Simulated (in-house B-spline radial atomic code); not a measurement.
# Lr⁷³⁺: RPA and G0W0 on different mean-field starts

Aim: see how far the highest quasi-particle level and the RPA correlation energy of Lr⁷³⁺ depend on the orbitals that they are built on.

Method: RPA, second order, AC-SOSEX and G0W0 (contour deformation) on a non-relativistic mean field, all electrons; no spin-orbit coupling, Breit or QED terms. Code: an in-house B-spline radial atomic code, version 1.

## (1) The atom as given

```
element               : lawrencium (Z = 103)
charge                : +73
electrons             : 30
configuration         : [Ar] 3d10 4s2
next ion, run as well : [Ar] 3d10 4s1
Hamiltonian           : non-relativistic, point nucleus
starts                : Hartree-Fock, PBE, LC-ωPBE, exchange-only LDA, r2SCAN
```

The outer shells:

Lr73+
```
[Ar] core
3d [↑↓][↑↓][↑↓][↑↓][↑↓]
4s [↑↓]
```

## (2) Run with the Hartree-Fock start

Input settings:

```ini
Z = 103
electrons = 30.0
configuration = [Ar] 3d10 4s2
hamiltonian = nr
method = hf
lmax = 9
spin_polarised = False
box_radius = 1.59
intervals = 47
```

Started as:

```console
$ python run_gw.py task.json out
```

The settings of every run stand in task.json; they run in order.

Main fields of the result record, rounded:

```text
{
  "status": "converged",
  "energies [hartree]": {
    "mean_field": -28528.88665,
    "exx_total": -28528.88665,
    "exchange": -325.1555499,
    "rpa": -2.505132,
    "rpa_summed": -2.4724592,
    "direct_second_order": -2.6108813,
    "second_order_exchange": 0.77254951,
    "sosex": 0.74530334
  },
  "rpa_by_multipole [hartree]": [-0.442423, -1.06898, -0.412446, -0.264451, -0.133379, -0.0779125, -0.0382346, -0.0210533, -0.00919306, -0.00351467, -0.000753568, -0.000118727],
  "polarisability [bohr^3: independent particles, RPA]": [0.0137919, 0.00985088],
  "gap [hartree]": 7.594182,
  "levels [hartree]": [
    {"name": "4s", "occ": 1, "e": -201.4619, "sx": -4.90384, "vxc": -4.90384, "sc": -0.2398086, "z": 0.98995, "qp": -201.7026, "tail": -0.0008154984},
    {"name": "3d", "occ": 1, "e": -358.0345, "sx": -14.07484, "vxc": -14.07484, "sc": 0.1274087, "z": 0.9974155, "qp": -357.9102, "tail": -0.003117894},
    {"name": "3p", "occ": 1, "e": -378.5055, "sx": -14.29259, "vxc": -14.29259, "sc": 0.1509172, "z": 0.9876145, "qp": -378.3572, "tail": -0.002565559},
    {"name": "4p", "occ": 0, "e": -193.8678, "sx": -2.341847, "vxc": -2.341847, "sc": -0.1335305, "z": 0.9902681, "qp": -194.0022, "tail": -0.0009421638}
  ],
  "ion_energies [hartree]": {
    "mean_field": -28327.4331,
    "exx_total": -28327.4331,
    "exchange": -322.0243694,
    "rpa": -2.2943096,
    "rpa_summed": -2.2623798,
    "direct_second_order": -2.3594174,
    "second_order_exchange": 0.70271435,
    "sosex": 0.68872032
  }
}
```

It took 4.6 s on 1 thread, shared host.

In the record, exx_total is the Hartree-Fock functional on the start's orbitals, rpa_summed the RPA energy up to lmax and rpa the same with the tail beyond it, gap the smallest same-spin excitation energy of the start. For a level, e is the start's value, sx and sc the exchange and correlation self-energies, vxc the start's own term, z the quasi-particle weight, and qp = e + sx − vxc + sc + tail. Deeper levels of weight under 0.85 meet poles of the self-energy and are not shown.

The 4s level moves from -5482.1 to -5488.6 eV (weight 0.99).

The largest part of the RPA energy comes from multipole 1 (43 % of the sum).

## (3) Run with the PBE start

Settings: those of step 2 with these lines changed.

```diff
@@ -4,3 +4,3 @@
 hamiltonian = nr
-method = hf
+method = pbe,pbe
 lmax = 9
```

Main fields:

```text
{
  "status": "converged",
  "energies [hartree]": {
    "mean_field": -28528.97371,
    "exx_total": -28528.87366,
    "exchange": -325.1041642,
    "rpa": -2.6244137,
    "rpa_summed": -2.5916095,
    "direct_second_order": -2.7758358,
    "second_order_exchange": 0.84234975,
    "sosex": 0.79525687
  },
  "rpa_by_multipole [hartree]": [-0.45315, -1.15708, -0.424826, -0.269277, -0.135154, -0.0787846, -0.0385289, -0.0211727, -0.00923635, -0.00352958, -0.000755969, -0.00011908],
  "polarisability [bohr^3: independent particles, RPA]": [0.0207029, 0.012925],
  "gap [hartree]": 4.941225,
  "levels [hartree]": [
    {"name": "4s", "occ": 1, "e": -200.4396, "sx": -4.946944, "vxc": -3.921903, "sc": -0.2835609, "z": 0.9836936, "qp": -201.7491, "tail": -0.0008239705},
    {"name": "3d", "occ": 1, "e": -354.1323, "sx": -14.07677, "vxc": -10.16961, "sc": 0.1482686, "z": 0.9962166, "qp": -357.8943, "tail": -0.003124138},
    {"name": "3p", "occ": 1, "e": -373.7229, "sx": -14.27671, "vxc": -9.494365, "sc": 0.2566305, "z": 0.9738668, "qp": -378.2512, "tail": -0.002538664},
    {"name": "3s", "occ": 1, "e": -384.5369, "sx": -14.67523, "vxc": -9.081425, "sc": -0.07628828, "z": 0.9669529, "qp": -390.2093, "tail": -0.002270581},
    {"name": "4p", "occ": 0, "e": -195.4984, "sx": -2.382402, "vxc": -4.021542, "sc": -0.1588054, "z": 0.9839607, "qp": -194.019, "tail": -0.0009537178}
  ],
  "ion_energies [hartree]": {
    "mean_field": -28327.10918,
    "exx_total": -28327.42116,
    "exchange": -321.9692961,
    "rpa": -2.3585366,
    "rpa_summed": -2.3264829,
    "direct_second_order": -2.4340396,
    "second_order_exchange": 0.74340165,
    "sosex": 0.72280431
  }
}
```

Run time: 4.7 s. Hardware: 1 thread, shared host.

G0W0 moves 4s down by 35.6 eV, to -5489.9 eV.

## (4) Run with the LC-ωPBE start

Settings: those of step 3 with these lines changed.

```diff
@@ -4,3 +4,3 @@
 hamiltonian = nr
-method = pbe,pbe
+method = lc_wpbe
 lmax = 9
```

Main fields:

```text
{
  "status": "converged",
  "energies [hartree]": {
    "mean_field": -28528.63139,
    "exx_total": -28528.87381,
    "exchange": -325.0985132,
    "rpa": -2.6052371,
    "rpa_summed": -2.5724378,
    "direct_second_order": -2.7455215,
    "second_order_exchange": 0.82788688,
    "sosex": 0.78592435
  },
  "rpa_by_multipole [hartree]": [-0.452599, -1.14023, -0.423496, -0.268978, -0.13507, -0.0787443, -0.0385168, -0.0211681, -0.00923475, -0.00352907, -0.000755859, -0.000119066],
  "polarisability [bohr^3: independent particles, RPA]": [0.0190041, 0.0122346],
  "gap [hartree]": 5.396269,
  "levels [hartree]": [
    {"name": "4s", "occ": 1, "e": -200.7118, "sx": -4.948197, "vxc": -4.194755, "sc": -0.2764946, "z": 0.9849244, "qp": -201.7426, "tail": -0.0008233997},
    {"name": "3d", "occ": 1, "e": -354.3348, "sx": -14.07582, "vxc": -10.36888, "sc": 0.1465583, "z": 0.9963811, "qp": -357.8983, "tail": -0.003123799},
    {"name": "3p", "occ": 1, "e": -373.933, "sx": -14.27622, "vxc": -9.702059, "sc": 0.2426031, "z": 0.961995, "qp": -378.2671, "tail": -0.002506865},
    {"name": "3s", "occ": 1, "e": -384.7635, "sx": -14.67589, "vxc": -9.306618, "sc": -0.1027482, "z": 0.9624021, "qp": -390.2378, "tail": -0.00225923},
    {"name": "4p", "occ": 0, "e": -195.3156, "sx": -2.382714, "vxc": -3.838516, "sc": -0.155998, "z": 0.9852517, "qp": -194.0167, "tail": -0.0009543628}
  ],
  "ion_energies [hartree]": {
    "mean_field": -28326.75109,
    "exx_total": -28327.42154,
    "exchange": -321.9637436,
    "rpa": -2.351243,
    "rpa_summed": -2.319194,
    "direct_second_order": -2.4246821,
    "second_order_exchange": 0.73579123,
    "sosex": 0.71686408
  }
}
```

It took 5 s on 1 thread, shared host.

The 4s level moves from -5461.6 to -5489.7 eV (weight 0.98).

## (5) Run with the exchange-only LDA start

Settings: those of step 4 with these lines changed.

```diff
@@ -4,3 +4,3 @@
 hamiltonian = nr
-method = lc_wpbe
+method = lda,
 lmax = 9
```

Main fields:

```text
{
  "status": "converged",
  "energies [hartree]": {
    "mean_field": -28512.42285,
    "exx_total": -28528.86474,
    "exchange": -325.0206194,
    "rpa": -2.6264288,
    "rpa_summed": -2.5936326,
    "direct_second_order": -2.7789495,
    "second_order_exchange": 0.84370005,
    "sosex": 0.79611783
  },
  "rpa_by_multipole [hartree]": [-0.453597, -1.15858, -0.424964, -0.26927, -0.135135, -0.0787653, -0.0385198, -0.0211678, -0.00923448, -0.00352896, -0.000755728, -0.00011904],
  "polarisability [bohr^3: independent particles, RPA]": [0.0208511, 0.0129812],
  "gap [hartree]": 4.902687,
  "levels [hartree]": [
    {"name": "4s", "occ": 1, "e": -200.348, "sx": -4.949929, "vxc": -3.828427, "sc": -0.2829503, "z": 0.9837584, "qp": -201.7532, "tail": -0.0008252715},
    {"name": "3d", "occ": 1, "e": -353.9412, "sx": -14.07473, "vxc": -9.959276, "sc": 0.1493494, "z": 0.9961339, "qp": -357.9104, "tail": -0.003122718},
    {"name": "3p", "occ": 1, "e": -373.4872, "sx": -14.27065, "vxc": -9.239253, "sc": 0.2638123, "z": 0.9703709, "qp": -378.2573, "tail": -0.002528231},
    {"name": "3s", "occ": 1, "e": -384.2388, "sx": -14.66462, "vxc": -8.76252, "sc": -0.0678315, "z": 0.9684811, "qp": -390.211, "tail": -0.002272737},
    {"name": "4p", "occ": 0, "e": -195.4453, "sx": -2.385572, "vxc": -3.967466, "sc": -0.1581912, "z": 0.9838658, "qp": -194.0225, "tail": -0.0009546159}
  ],
  "ion_energies [hartree]": {
    "mean_field": -28310.73551,
    "exx_total": -28327.4129,
    "exchange": -321.8886112,
    "rpa": -2.3594095,
    "rpa_summed": -2.327363,
    "direct_second_order": -2.4351423,
    "second_order_exchange": 0.74409592,
    "sosex": 0.72333871
  }
}
```

Run time: 4.6 s. Hardware: 1 thread, shared host.

G0W0 moves 4s down by 38.2 eV, to -5490.0 eV.

## (6) Run with the r2SCAN start

Settings: those of step 5 with these lines changed.

```diff
@@ -4,3 +4,3 @@
 hamiltonian = nr
-method = lda,
+method = r2scan
 lmax = 9
```

Main fields:

```text
{
  "status": "converged",
  "energies [hartree]": {
    "mean_field": -28529.86709,
    "exx_total": -28528.8793,
    "exchange": -325.1216748,
    "rpa": -2.6094481,
    "rpa_summed": -2.5767734,
    "direct_second_order": -2.7562489,
    "second_order_exchange": 0.83475974,
    "sosex": 0.78961489
  },
  "rpa_by_multipole [hartree]": [-0.45127, -1.14843, -0.422719, -0.268179, -0.134634, -0.0784817, -0.0383787, -0.0210895, -0.0092001, -0.00351505, -0.000753181, -0.000118604],
  "polarisability [bohr^3: independent particles, RPA]": [0.0201593, 0.0127206],
  "gap [hartree]": 5.091811,
  "levels [hartree]": [
    {"name": "4s", "occ": 1, "e": -200.3807, "sx": -4.932594, "vxc": -3.848314, "sc": -0.2782758, "z": 0.9844722, "qp": -201.7441, "tail": -0.0008166978},
    {"name": "3d", "occ": 1, "e": -354.5306, "sx": -14.07437, "vxc": -10.56154, "sc": 0.1449332, "z": 0.9964414, "qp": -357.9016, "tail": -0.003112657},
    {"name": "3p", "occ": 1, "e": -374.3867, "sx": -14.2846, "vxc": -10.16056, "sc": 0.2383392, "z": 0.9790757, "qp": -378.2749, "tail": -0.002541638},
    {"name": "3s", "occ": 1, "e": -385.3772, "sx": -14.69274, "vxc": -9.931863, "sc": -0.1045445, "z": 0.9619174, "qp": -390.2449, "tail": -0.002249806},
    {"name": "4p", "occ": 0, "e": -195.2889, "sx": -2.37225, "vxc": -3.796839, "sc": -0.15296, "z": 0.9847876, "qp": -194.0182, "tail": -0.0009451822}
  ],
  "ion_energies [hartree]": {
    "mean_field": -28328.34348,
    "exx_total": -28327.42657,
    "exchange": -321.9926618,
    "rpa": -2.3482775,
    "rpa_summed": -2.316349,
    "direct_second_order": -2.422543,
    "second_order_exchange": 0.73837036,
    "sosex": 0.71846232
  }
}
```

Run time: 4.6 s. Hardware: 1 thread, shared host.

Highest level 4s: -5452.6 eV in the start, -5489.7 eV after G0W0, weight 0.98.

## (7) The members side by side

```tsv
start	level	mean field (eV)	G0W0 (eV)	weight	RPA (hartree)	RPA+SOSEX (hartree)	α, direct RPA (bohr³)	time	miss (eV)
Hartree-Fock	4s	-5482.1	-5488.6	0.990	-2.50513	-1.75983	0.009851	4.6 s	-801
PBE	4s	-5454.2	-5489.9	0.984	-2.62441	-1.82916	0.01293	4.7 s	-800
LC-ωPBE	4s	-5461.6	-5489.7	0.985	-2.60524	-1.81931	0.01223	5 s	-800
exchange-only LDA	4s	-5451.7	-5490.0	0.984	-2.62643	-1.83031	0.01298	4.6 s	-800
r2SCAN	4s	-5452.6	-5489.7	0.984	-2.60945	-1.81983	0.01272	4.6 s	-800
```

The miss is the G0W0 removal energy (the level with its sign changed) less the tabulated theoretical ionisation energy, 6290.0 ± 90 eV. Times are single runs on a shared host.

Energy to remove one electron as a difference of total energies (eV), each species on its own start:

```tsv
start	mean field	HF functional	RPA	RPA+SOSEX	second order
Hartree-Fock	5481.8	5481.8	5487.6	5486.0	5486.8
PBE	5493.0	5481.8	5489.0	5487.1	5488.4
LC-ωPBE	5493.4	5481.8	5488.7	5486.8	5488.0
exchange-only LDA	5488.2	5481.8	5489.0	5487.1	5488.4
r2SCAN	5483.7	5481.8	5488.9	5487.0	5488.3
```

## (8) What came out

```
                                          quantity                                                               value
   highest level, mean field (range over the runs)                                               -5482.1 to -5451.7 eV
         highest level, G0W0 (range over the runs)                                               -5490.0 to -5488.6 eV
                            RPA correlation energy                                            -2.626 to -2.505 hartree
                                         RPA+SOSEX                                          -1.8303 to -1.7598 hartree
tabulated theoretical ionisation energy (4s shell)  6290.0 ± 90 eV (NIST Atomic Spectra Database, ionization energies)
               G0W0 removal energy less that value                                                     -801 to -800 eV
```

The starts spread the highest level over 30.3 eV; after G0W0 1.4 eV remain, 4.5 % of that. Semilocal starts leave the level too high; G0W0 lowers it by 36 to 38 eV. RPA gives the most correlation on exchange-only LDA and the least on Hartree-Fock (4.6 % apart); over the runs it loosely follows the gap of the start, as smaller excitation energies give more correlation. The tabulated theoretical ionisation energy is 6290.0 ± 90 eV. G0W0 is off by about -800 eV (-13 %) in every run shown, whatever the start. Relativity, left out here, binds an s electron more tightly: it works in the direction of closing this gap. Read as a removal energy, the bare PBE level is off by -836 eV (-13 %) and the nearest bare level, Hartree-Fock's, by -808 eV. As differences of total energies the mean miss over the starts is 802 eV for mean field, 801 eV for RPA, 803 eV for RPA+SOSEX. The reference's uncertainty exceeds the spread between them. For so heavy an element the non-relativistic levels are a model, not the real atom's.
